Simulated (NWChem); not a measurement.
# C2H9BSi (SMILES CB(C)[SiH3]): levels of theory compared

Wanted: a comparison of 4 runs (HF/STO-3G, HF/3-21G, B3LYP/6-31G*) of C2H9BSi. 

The calculation is run with NWChem 7.3.0.

## 1. The molecule

C2H9BSi has 13 atoms, charge 0, and is taken as a singlet. SMILES: `CB(C)[SiH3]`. The shape is that of a PBE0-D4/def2-TZVP optimisation.

Bond lengths: C1–B2 1.561 Å, B2–C3 1.560 Å, B2–Si4 2.032 Å, C1–H5 1.092 Å, C1–H6 1.103 Å, C1–H7 1.094 Å, C3–H8 1.093 Å, C3–H9 1.103 Å, C3–H10 1.094 Å, Si4–H11 1.495 Å, Si4–H12 1.491 Å, Si4–H13 1.493 Å. Some angles: C1–B2–C3 120.7°, C1–B2–Si4 118.6°, C3–B2–Si4 120.7°, B2–C1–H5 115.9°, B2–C1–H6 104.3°, B2–C1–H7 114.1°, B2–C3–H8 114.8°, B2–C3–H9 105.1°, B2–C3–H10 114.5°, B2–Si4–H11 108.5°.

## 2. Energy and forces at HF/STO-3G (run 1)

job.nw reads:

```
start job
memory total 2200 mb

geometry noautosym nocenter noautoz
  C    -0.035800    1.487700   -0.699500
  B     0.102500    0.139100    0.073900
  C     1.138500   -0.012500    1.231000
  Si   -1.064600   -1.427100   -0.484900
  H    -0.401900    1.413200   -1.725700
  H    -0.812900    2.041300   -0.145800
  H     0.860900    2.113600   -0.669500
  H     0.817500   -0.659500    2.050800
  H     2.001800   -0.527900    0.778300
  H     1.515800    0.933400    1.629800
  H    -0.475500   -2.042000   -1.713900
  H    -1.181600   -2.506300    0.537400
  H    -2.444300   -0.987800   -0.847000
end

basis spherical bse
  * library STO-3G
end

scf
  nopen 0
  rhf
  thresh 1e-08
  maxiter 80
end

task scf gradient
```

The run is started by

```
$ nwchem job.nw > job.out
```

Output:

```text
[...]
  functions       =    33
[...]
  wavefunction    = RHF
[...]
         Total SCF energy =   -390.031448015479
      One-electron energy =   -828.313694851583
      Two-electron energy =    292.398711897355
 Nuclear repulsion energy =    145.883534938749
        Time for solution =      1.9s
[...]
                         RHF ENERGY GRADIENTS
    atom               coordinates                        gradient
                 x          y          z           x          y          z
   1 C      -0.067652   2.811345  -1.321863    0.008016  -0.022063  -0.000718
   2 B       0.193697   0.262861   0.139651    0.020844   0.027173   0.009878
   3 C       2.151453  -0.023622   2.326253   -0.020942   0.006131  -0.007158
   4 Si     -2.011802  -2.696828  -0.916328    0.008781   0.014128   0.011169
   5 H      -0.759481   2.670561  -3.261100   -0.005631   0.001361  -0.006218
   6 H      -1.536158   3.857498  -0.275522   -0.007559   0.003385   0.005716
   7 H       1.626865   3.994125  -1.265172    0.006267   0.005773   0.002591
   8 H       1.544851  -1.246274   3.875450    0.000225  -0.007216   0.004412
   9 H       3.782853  -0.997586   1.470774    0.006756  -0.005847  -0.004699
  10 H       2.864447   1.763870   3.079875    0.004716   0.007482   0.001240
  11 H      -0.898565  -3.858820  -3.238801    0.013954  -0.014033  -0.029432
[...]
```

Run time: 3 s. Hardware: 1 thread of Intel Xeon 6975P-C (Granite Rapids), shared host; peak memory 0.099 GiB.

## 3. Energy and forces at HF/3-21G (run 2)

calc.nw reads:

```
start calc
memory total 2200 mb

geometry units angstroms noautosym nocenter noautoz
C       -0.035800       1.487700      -0.699500
B        0.102500       0.139100       0.073900
C        1.138500      -0.012500       1.231000
Si      -1.064600      -1.427100      -0.484900
H       -0.401900       1.413200      -1.725700
H       -0.812900       2.041300      -0.145800
H        0.860900       2.113600      -0.669500
H        0.817500      -0.659500       2.050800
H        2.001800      -0.527900       0.778300
H        1.515800       0.933400       1.629800
H       -0.475500      -2.042000      -1.713900
H       -1.181600      -2.506300       0.537400
H       -2.444300      -0.987800      -0.847000
end

basis spherical bse
* library 3-21G
end

scf
thresh 1e-08
maxiter 80
end

task scf gradient
```

The run is started by

```
$ nwchem calc.nw > calc.out
```

Output:

```text
[...]
  functions       =    58
[...]
  wavefunction    = RHF
[...]
         Total SCF energy =   -392.463459250434
      One-electron energy =   -828.787291286757
      Two-electron energy =    290.440297097574
 Nuclear repulsion energy =    145.883534938749
        Time for solution =      2.2s
[...]
                         RHF ENERGY GRADIENTS
    atom               coordinates                        gradient
                 x          y          z           x          y          z
   1 C      -0.067652   2.811345  -1.321863    0.003082  -0.012560   0.003633
   2 B       0.193697   0.262861   0.139651    0.001919   0.002593   0.000630
   3 C       2.151453  -0.023622   2.326253   -0.010585   0.002627  -0.007717
   4 Si     -2.011802  -2.696828  -0.916328    0.003369   0.004559   0.001914
   5 H      -0.759481   2.670561  -3.261100   -0.002827  -0.000458  -0.003786
   6 H      -1.536158   3.857498  -0.275522   -0.002127  -0.000334   0.002451
   7 H       1.626865   3.994125  -1.265172    0.003733   0.003263   0.001382
   8 H       1.544851  -1.246274   3.875450   -0.000959  -0.003921   0.002481
   9 H       3.782853  -0.997586   1.470774    0.000830  -0.001715  -0.002461
  10 H       2.864447   1.763870   3.079875    0.002551   0.004472   0.000976
  11 H      -0.898565  -3.858820  -3.238801   -0.000173   0.000914   0.000975
[...]
```

Wall time 3.3 s (1 thread of Intel Xeon 6975P-C (Granite Rapids), shared host); peak memory 0.096 GiB.

Run 3 isn't shown in full; the table further down has it.

## 4. Energy and gradient at B3LYP/6-31G(d) (Cartesian functions) (run 4)

c2h9bsi.xyz reads:

```xyz
13
C2H9BSi B3LYP
C     -0.035800     1.487700    -0.699500
B      0.102500     0.139100     0.073900
C      1.138500    -0.012500     1.231000
Si    -1.064600    -1.427100    -0.484900
H     -0.401900     1.413200    -1.725700
H     -0.812900     2.041300    -0.145800
H      0.860900     2.113600    -0.669500
H      0.817500    -0.659500     2.050800
H      2.001800    -0.527900     0.778300
H      1.515800     0.933400     1.629800
H     -0.475500    -2.042000    -1.713900
H     -1.181600    -2.506300     0.537400
H     -2.444300    -0.987800    -0.847000
```

c2h9bsi.nw reads:

```
START c2h9bsi
TITLE "C2H9BSi B3LYP"
memory 2200 mb
charge 0
GEOMETRY units angstroms noautosym nocenter noautoz
load format xyz c2h9bsi.xyz
END
BASIS
* library 6-31G*
END
DFT
xc b3lyp
grid xfine
convergence energy 1e-08
iterations 100
mulliken
print medium
END
TASK dft gradient
```

The run is started by

```
$ nwchem c2h9bsi.nw > c2h9bsi.out
```

Output:

```text
[...]
          Wavefunction type:  closed shell.
          No. of atoms     :    13
          No. of electrons :    40
[...]
          Charge           :     0
          Spin multiplicity:     1
[...]
          AO basis - number of functions:    82
[...]
              XC Information
              --------------
                         B3LYP Method XC Potential
                     Hartree-Fock (Exact) Exchange  0.200
                        Slater Exchange Functional  0.800 local
                    Becke 1988 Exchange Functional  0.720 non-local
              Lee-Yang-Parr Correlation Functional  0.810
                  VWN I RPA Correlation Functional  0.190 local
[...]
 d= 0,ls=0.0,diis     1   -395.9242953732 -5.42D+02  7.60D-03  4.13D-01     4.5
[...]
 d= 0,ls=0.0,diis     8   -395.9682078314 -1.17D-09  1.39D-06  1.05D-08    31.8
         Total DFT energy =     -395.968207831412
      One electron energy =     -832.041534926604
           Coulomb energy =      329.399655561997
    Exchange-Corr. energy =      -39.209863405554
 Nuclear repulsion energy =      145.883534938749
[...]
      Total Density - Mulliken Population Analysis
     ---------------------------------------------
    Atom       Charge   Shell Charges
 -----------   ------   -------------------------------------------------------
    1 C    6     6.60   1.99  0.67  2.14  0.66  1.11  0.02
    2 B    5     4.69   1.99  0.57  1.38  0.40  0.31  0.05
    3 C    6     6.59   1.99  0.67  2.14  0.66  1.11  0.02
    4 Si  14    13.88   2.00  1.99  5.96  1.04  1.98  0.30  0.51  0.11
    5 H    1     0.83   0.52  0.31
    6 H    1     0.83   0.51  0.32
    7 H    1     0.85   0.52  0.33
    8 H    1     0.84   0.52  0.32
    9 H    1     0.83   0.51  0.32
   10 H    1     0.85   0.52  0.33
[...]
  wavefunction    = closed shell
                         DFT ENERGY GRADIENTS
    atom               coordinates                        gradient
                 x          y          z           x          y          z
   1 C      -0.067652   2.811345  -1.321863    0.000774  -0.002100   0.000431
   2 B       0.193697   0.262861   0.139651    0.001717   0.002519   0.000761
   3 C       2.151453  -0.023622   2.326253   -0.001632   0.000620  -0.001249
   4 Si     -2.011802  -2.696828  -0.916328    0.000642   0.000821   0.000200
   5 H      -0.759481   2.670561  -3.261100    0.000366  -0.000434   0.002461
   6 H      -1.536158   3.857498  -0.275522    0.001273  -0.001517  -0.000644
   7 H       1.626865   3.994125  -1.265172   -0.001788  -0.001601   0.000494
   8 H       1.544851  -1.246274   3.875450    0.000390   0.000872  -0.002176
   9 H       3.782853  -0.997586   1.470774   -0.002027   0.000755   0.000391
  10 H       2.864447   1.763870   3.079875   -0.001023  -0.001764  -0.001402
  11 H      -0.898565  -3.858820  -3.238801    0.000298   0.000683   0.000449
[...]
```

Wall time 41 s (1 thread of Intel Xeon 6975P-C (Granite Rapids), shared host); peak memory 0.15 GiB.

## 5. Overview of the runs

```
run                               level  iteration cap  module  energy (Eh)  dipole moment (D)  HOMO energy (eV)  LUMO energy (eV)  wall time
  1                           HF/STO-3G             80     scf  -390.031448               0.73             -8.71              6.94        3 s
  2                            HF/3-21G             80     scf  -392.463459               1.38            -10.44              2.60      3.3 s
  3  B3LYP/6-31G* (spherical functions)            100     dft  -395.964645                  –                 –                 –       40 s
  4  B3LYP/6-31G* (Cartesian functions)            100     dft  -395.968208               1.46             -7.24             -1.19       41 s
```

## 6. Results

```
                       quantity          value
            run 4: total energy  -395.96821 Eh
           run 4: dipole moment         1.46 D
             run 4: HOMO energy       -7.24 eV
             run 4: LUMO energy       -1.19 eV
           run 4: HOMO–LUMO gap        6.05 eV
run 4: largest force on an atom     0.162 eV/Å
```

In words: Over runs 1, 2, 4 the dipole moment (its size) runs from 0.73 D (HF/STO-3G) to 1.46 D (B3LYP/6-31G*). The two ends differ in method and basis. Over runs 1, 2, 4 the HOMO–LUMO gap runs from 6.05 eV (B3LYP/6-31G*) to 15.65 eV (HF/STO-3G). In run 1 the basis is minimal, so the values are rough. All runs together took 87 s, the longest 41 s.
